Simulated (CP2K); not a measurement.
# PM3 run of CaF (SMILES [F][Ca])

Aim: the energy change on altering one bond length of CaF at PM3, from 2 runs. 

The calculation is run with CP2K 2026.2.

4 further runs of the same task are left out: 2 that didn't finish, 2 set aside as unsound or not needed.

**1. The molecule**

The species is CaF (2 atoms), meant as a doublet with charge 0. SMILES: `[F][Ca]`. The shape comes from GFN2-xTB, which is rough for such elements, and wasn't checked as a minimum.

Bond lengths: F1–Ca2 1.853 Å.

**2. Energy and gradient at PM3**

calc.inp

```
&GLOBAL
   PROJECT_NAME calc
   RUN_TYPE ENERGY_FORCE
   PRINT_LEVEL MEDIUM
&END GLOBAL
&FORCE_EVAL
   METHOD Quickstep
   &DFT
      MULTIPLICITY 2
      UNRESTRICTED_KOHN_SHAM T
      &QS
         METHOD PM3
         EPS_DEFAULT 1.0E-10
         &SE
            &COULOMB
               CUTOFF [angstrom] 50
               RC_RANGE [angstrom] 0
            &END COULOMB
            &EXCHANGE
               CUTOFF [angstrom] 50
               RC_RANGE [angstrom] 0
            &END EXCHANGE
         &END SE
      &END QS
      &POISSON
         PERIODIC NONE
         POISSON_SOLVER ANALYTIC
      &END POISSON
      &SCF
         SCF_GUESS ATOMIC
         EPS_SCF 1.0E-07
         MAX_SCF 30
         &OT
            MINIMIZER DIIS
            PRECONDITIONER FULL_ALL
         &END OT
         &OUTER_SCF
            EPS_SCF 1.0E-07
            MAX_SCF 8
         &END OUTER_SCF
      &END SCF
      # extra output
      &PRINT
         &MOMENTS
            PERIODIC F
            REFERENCE COM
            MAX_MOMENT 1
         &END MOMENTS
         &MO_CUBES
            NLUMO 3
            NHOMO -1
            WRITE_CUBE F
         &END MO_CUBES
         &HIRSHFELD OFF
         &END HIRSHFELD
      &END PRINT
   &END DFT
   # atoms, cell and kinds
   &SUBSYS
      # vacuum box
      &CELL
         ABC 12 12 13.9
         PERIODIC NONE
      &END CELL
      &COORD
         SCALED T
         F    0.50000000   0.50000000   0.43334712
         Ca   0.50000000   0.50000000   0.56665288
      &END COORD
   &END SUBSYS
   &PRINT
      &FORCES ON
      &END FORCES
   &END PRINT
&END FORCE_EVAL
```

Launch:

```bash
OMP_NUM_THREADS=1 cp2k.psmp calc.inp > calc.out
```

The program printed, shortened:

```text
CP2K| version string:                                       CP2K version 2026.2
[...]
 GLOBAL| Method name                                                        CP2K
[...]
 GLOBAL| Run type                                                   ENERGY_FORCE
[...]
                             - Atoms:                                          2
[...]
                             - Spherical basis functions:                      8
[...]
 Number of electrons:                                                          5
[...]
     1 OT DIIS     0.15E+00    0.0     0.22099466       -16.0860482410 -1.61E+01
[...]
    21 OT DIIS     0.15E+00    0.0     0.00000003       -16.9098966758 -2.20E-13
  *** SCF run converged in    21 steps ***
  Core-core repulsion energy [eV]:                             79.18943353080866
  Core Hamiltonian energy [eV]:                              -815.76498906942777
  Two-electron integral energy [eV]:                          552.86773223797150
  Electronic energy [eV]:                                    -539.33112295044202
  Total energy [eV]:                                         -460.14168941963339
  Atomic reference energy [eV]:                               457.91083255841710
  Heat of formation [kcal/mol]:                               -51.44478543015904
[...]
 SE_DIPOLE| Moment [Debye]         -0.00000049      -0.00000134      -4.34380760
 SE_DIPOLE| Derivative [a.u.]       0.00000000       0.00000000       0.00000000
 *** WARNING in qs_scf_post_se.F:140 :: Printing of MO cube files not ***
 *** implemented for Semi-Empirical method.                           ***
 ENERGY| Total FORCE_EVAL ( QS ) energy [hartree]            -16.909896675790201
 FORCES| Atomic forces [hartree/bohr]
 FORCES|   Atom     x               y               z               |f|
 FORCES|      1  2.40834145E-09  5.09626374E-09 -6.94629344E-02   6.94629344E-02
 FORCES|      2 -2.40834145E-09 -5.09626374E-09  6.94629344E-02   6.94629344E-02
 FORCES| Sum     0.00000000E+00  0.00000000E+00  0.00000000E+00
 FORCES| Total atomic force                                       0.00000000E+00
[...]
```

Run time: 2.7 s. Hardware: 1 thread of Intel Xeon Platinum 8259CL at 2.50GHz (Skylake/Cascade Lake), shared host; peak memory 0.19 GiB.

**3. The distorted shape at the same level**

molecule.inp

```
&GLOBAL
    PROJECT_NAME molecule
    RUN_TYPE ENERGY_FORCE
    PRINT_LEVEL MEDIUM
&END GLOBAL
&FORCE_EVAL
    METHOD Quickstep
    &DFT
        CHARGE 0
        MULTIPLICITY 2
        LSD T
        &QS
            METHOD PM3
            EPS_DEFAULT 1.0E-10
            &SE
                &COULOMB
                    CUTOFF [angstrom] 50
                    RC_RANGE [angstrom] 0
                &END COULOMB
                &EXCHANGE
                    CUTOFF [angstrom] 50
                    RC_RANGE [angstrom] 0
                &END EXCHANGE
            &END SE
        &END QS
        &POISSON
            PERIODIC NONE
            POISSON_SOLVER ANALYTIC
        &END POISSON
        &SCF
            SCF_GUESS ATOMIC
            EPS_SCF 1.0E-07
            MAX_SCF 30
            &OT ON
                MINIMIZER DIIS
                PRECONDITIONER FULL_ALL
            &END OT
            &OUTER_SCF
                EPS_SCF 1.0E-07
                MAX_SCF 8
            &END OUTER_SCF
        &END SCF
        &PRINT
            &MOMENTS
                PERIODIC F
                REFERENCE COM
                MAX_MOMENT 1
            &END MOMENTS
            &MO_CUBES
                NLUMO 3
                NHOMO -1
                WRITE_CUBE F
            &END MO_CUBES
            &HIRSHFELD OFF
            &END HIRSHFELD
        &END PRINT
    &END DFT
    ! atoms, cell and kinds
    &SUBSYS
        ! vacuum box
        &CELL
            ABC [angstrom] 12 12 14
            PERIODIC NONE
        &END CELL
        &COORD
            SCALED T
            F    0.50000000   0.50000000   0.42720714
            Ca   0.50000000   0.50000000   0.57279286
        &END COORD
    &END SUBSYS
    ! extra output
    &PRINT
        &FORCES ON
        &END FORCES
    &END PRINT
&END FORCE_EVAL
```

Launch:

```bash
OMP_NUM_THREADS=1 cp2k.psmp -i molecule.inp -o molecule.out
```

The program printed, shortened:

```text
CP2K| version string:                                       CP2K version 2026.2
[...]
 GLOBAL| Method name                                                        CP2K
[...]
 GLOBAL| Run type                                                   ENERGY_FORCE
[...]
                             - Atoms:                                          2
[...]
                             - Spherical basis functions:                      8
[...]
 Number of electrons:                                                          5
[...]
     1 OT DIIS     0.15E+00    0.0     0.21689434       -16.1413873804 -1.61E+01
[...]
     3 OT DIIS     0.15E+00    0.0     0.00000007       -16.9164294880 -8.88E-13
  *** SCF run converged in     3 steps ***
  Core-core repulsion energy [eV]:                             74.36322223746103
  Core Hamiltonian energy [eV]:                              -817.58483106902611
  Two-electron integral energy [eV]:                          565.80430510181145
  Electronic energy [eV]:                                    -534.68267851812027
  Total energy [eV]:                                         -460.31945628065921
  Atomic reference energy [eV]:                               457.91083255841710
  Heat of formation [kcal/mol]:                               -55.54418695656651
[...]
 SE_DIPOLE| Moment [Debye]          0.00000075       0.00000171      -5.02693040
 SE_DIPOLE| Derivative [a.u.]       0.00000000       0.00000000       0.00000000
 *** WARNING in qs_scf_post_se.F:140 :: Printing of MO cube files not ***
 *** implemented for Semi-Empirical method.                           ***
 ENERGY| Total FORCE_EVAL ( QS ) energy [hartree]            -16.916429488012078
 FORCES| Atomic forces [hartree/bohr]
 FORCES|   Atom     x               y               z               |f|
 FORCES|      1  4.83272379E-09  1.04142427E-08  3.24564884E-02   3.24564884E-02
 FORCES|      2 -4.83272379E-09 -1.04142427E-08 -3.24564884E-02   3.24564884E-02
 FORCES| Sum     0.00000000E+00  0.00000000E+00  0.00000000E+00
 FORCES| Total atomic force                                       0.00000000E+00
[...]
```

Wall time 3 s (1 thread of Intel Xeon Platinum 8259CL at 2.50GHz (Skylake/Cascade Lake), shared host); peak memory 0.19 GiB.

**4. Outcome**

At PM3:

| quantity | value |
| --- | --- |
| first shape: total energy | -16.90990 Eh |
| first shape: dipole moment | 4.34 D |
| first shape: heat of formation at this unrelaxed shape | -51.4 kcal/mol |
| first shape: largest force on an atom | 3.572 eV/Å |
| distorted shape: total energy | -16.91643 Eh |
| distorted shape: dipole moment | 5.03 D |
| distorted shape: heat of formation at this unrelaxed shape | -55.5 kcal/mol |
| distorted shape: largest force on an atom | 1.669 eV/Å |
| energy change with the F1–Ca2 bond stretched from 1.853 to 2.038 Å | -0.178 eV |

What this shows: With the F1–Ca2 bond stretched from 1.853 to 2.038 Å the energy falls by 0.18 eV (17.2 kJ/mol). The first shape isn't relaxed at this level, so the change isn't measured from a minimum. The largest force (first shape) is 3.57 eV/Å: the shape isn't a stationary point for this species at this level.
